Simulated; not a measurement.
# CH3FO (SMILES OCF) at PBE0/aug-cc-pVDZ

Aim: the electronic atomisation energy of CH3FO at PBE0/aug-cc-pVDZ, from 5 runs. 

The calculation is run with an electronic-structure code.

42 further runs of the same task are left out: 42 set aside as unsound or not needed. Runs told in other sessions of the task aren't counted.

## (1) The system as given

The species is CH3FO (6 atoms), meant as a singlet with charge 0. SMILES: `OCF`. The shape is that of a PBE0-D4/def2-TZVP optimisation. This is one conformer, not always the lowest.

Bond lengths: O1–C2 1.370 Å, C2–F3 1.381 Å, O1–H4 0.962 Å, C2–H5 1.096 Å, C2–H6 1.091 Å. Angles: O1–C2–F3 111.1°, O1–C2–H5 112.9°, O1–C2–H6 107.4°, F3–C2–H5 106.3°, F3–C2–H6 107.8°, C2–O1–H4 109.3°, H5–C2–H6 111.3°.

## (2) A single-point energy at PBE0/aug-cc-pVDZ

input.yaml reads:

```yaml
crystal:
  periodic: [false, false, false]
  atoms:
    - {symbol: O, position_ang: [-0.794000, -0.697200, -0.247400]}
    - {symbol: C, position_ang: [0.250200, 0.049000, 0.230800]}
    - {symbol: F, position_ang: [-0.094100, 1.383200, 0.323800]}
    - {symbol: H, position_ang: [-0.928700, -0.495100, -1.178000]}
    - {symbol: H, position_ang: [1.136800, 0.004900, -0.412500]}
    - {symbol: H, position_ang: [0.472100, -0.308800, 1.237300]}
basis:
  gaussian:
    orbitals: aug-cc-pVDZ
hamiltonian:
  xc: {name: PBE0}
accuracy: high
output: {orbitals: {seedname: orbitals}}
```

Run with:

```bash
$ dft run input.yaml --threads 1 --pin off --max-ram 2610MiB --events-out events.jsonl --progress --plain --runs-dir runs
```

The program printed:

```text
Warning: RAYON_NUM_THREADS=1 ignored (pool sized by the plan → 1); use --threads N
Functional definition: PBE0
  name "PBE0"
  parameter a = 0.25
  parameter kappa = 0.804
  parameter beta = 0.06672455060314922
  exchange = (1 - a)*pbe_x(kappa = kappa, mu = beta*pi^2/3) + a*exact_x
  correlation = pbe_c(beta = beta)
1952 factors; integrals over basis functions are off by at most 3.1e-9 eV
mean field evaluation 1: about -5841.0335 eV, gradient 4.4e1 eV
mean field evaluation 2: about -5838.0873 eV, gradient 6.0e1 eV
mean field evaluation 4: about -5844.4758 eV, gradient 2.2e0 eV
mean field evaluation 8: about -5844.4821 eV, gradient 2.0e-1 eV
mean field evaluation 16: about -5844.4821 eV, gradient 1.3e-6 eV
mean field -5844.48212534 eV, -214.7807565738 hartree, gradient 3.2e-8 eV, S^2 0.000000; 0 other end points of the search recorded, 0 dependent functions left out
reference -5844.48212901 eV, -214.7807567090 hartree; 13, 13 occupied and 83, 83 virtual orbitals, 1952 factors
Total energy: -5844.48212901 eV, -214.7807567090 hartree
```

It took 5.4 s on 1 thread of Arm Neoverse V2, shared host; peak memory 0.26 GiB.

## (3) The C atom, same level

run.yaml reads:

```yaml
crystal:
  periodic: [false, false, false]
  atoms:
    - {symbol: C, position_ang: [0.000000, 0.000000, 0.000000]}
basis:
  gaussian:
    orbitals: aug-cc-pVDZ
hamiltonian:
  xc: {name: PBE0}
magnetization:
  spin_polarized: true
  initial_magnetization: 2
accuracy: high
```

Run the same way, it converges to -37.80077 Eh (log not shown).

## (4) The F atom, same level

molecule.yaml reads:

```yaml
crystal:
  periodic: [false, false, false]
  atoms:
    - symbol: F
      position_ang: [0.000000, 0.000000, 0.000000]
basis:
  gaussian:
    orbitals: aug-cc-pVDZ
total_charge: 0
magnetization:
  spin_polarized: true
  initial_magnetization: 1
hamiltonian:
  xc: pbe0
accuracy: high
```

Run the same way, it converges to -99.64640 Eh (log not shown).

## (5) The H atom at the same level

in.yaml reads:

```yaml
crystal:
  periodic: [false, false, false]
  atoms:
    - {symbol: H, position_ang: [0.000000, 0.000000, 0.000000]}
basis:
  gaussian: {orbitals: aug-cc-pVDZ}
magnetization: {spin_polarized: true, initial_magnetization: 1}
hamiltonian: {xc: pbe0}
accuracy: high
```

Run the same way, it converges to -0.50065 Eh (log not shown).

## (6) The O atom at the same level

molecule.yaml reads:

```yaml
crystal:
  periodic: [false, false, false]
  atoms:
    - {symbol: O, position_ang: [0.000000, 0.000000, 0.000000]}
basis:
  gaussian: {orbitals: aug-cc-pVDZ}
magnetization: {spin_polarized: true, initial_magnetization: 2}
hamiltonian: {xc: pbe0}
accuracy: high
```

Run the same way, it converges to -75.00022 Eh (log not shown).

## (7) Outcome

At PBE0/aug-cc-pVDZ:

| quantity | value |
| --- | --- |
| molecule: total energy | -214.78076 Eh |
| molecule: HOMO energy | -9.18 eV |
| molecule: LUMO energy | -0.18 eV |
| molecule: HOMO–LUMO gap | 9.00 eV |
| C atom: total energy | -37.80077 Eh |
| C atom: ⟨S²⟩ | 2.004 |
| F atom: total energy | -99.64640 Eh |
| F atom: ⟨S²⟩ | 0.752 |
| H atom: total energy | -0.50065 Eh |
| H atom: ⟨S²⟩ | 0.750 |
| O atom: total energy | -75.00022 Eh |
| O atom: ⟨S²⟩ | 2.004 |
| electronic atomisation energy | 22.624 eV |

In words: Taking the molecule apart into free atoms costs 22.62 eV (2183 kJ/mol), before zero-point energy and without spin-orbit coupling.
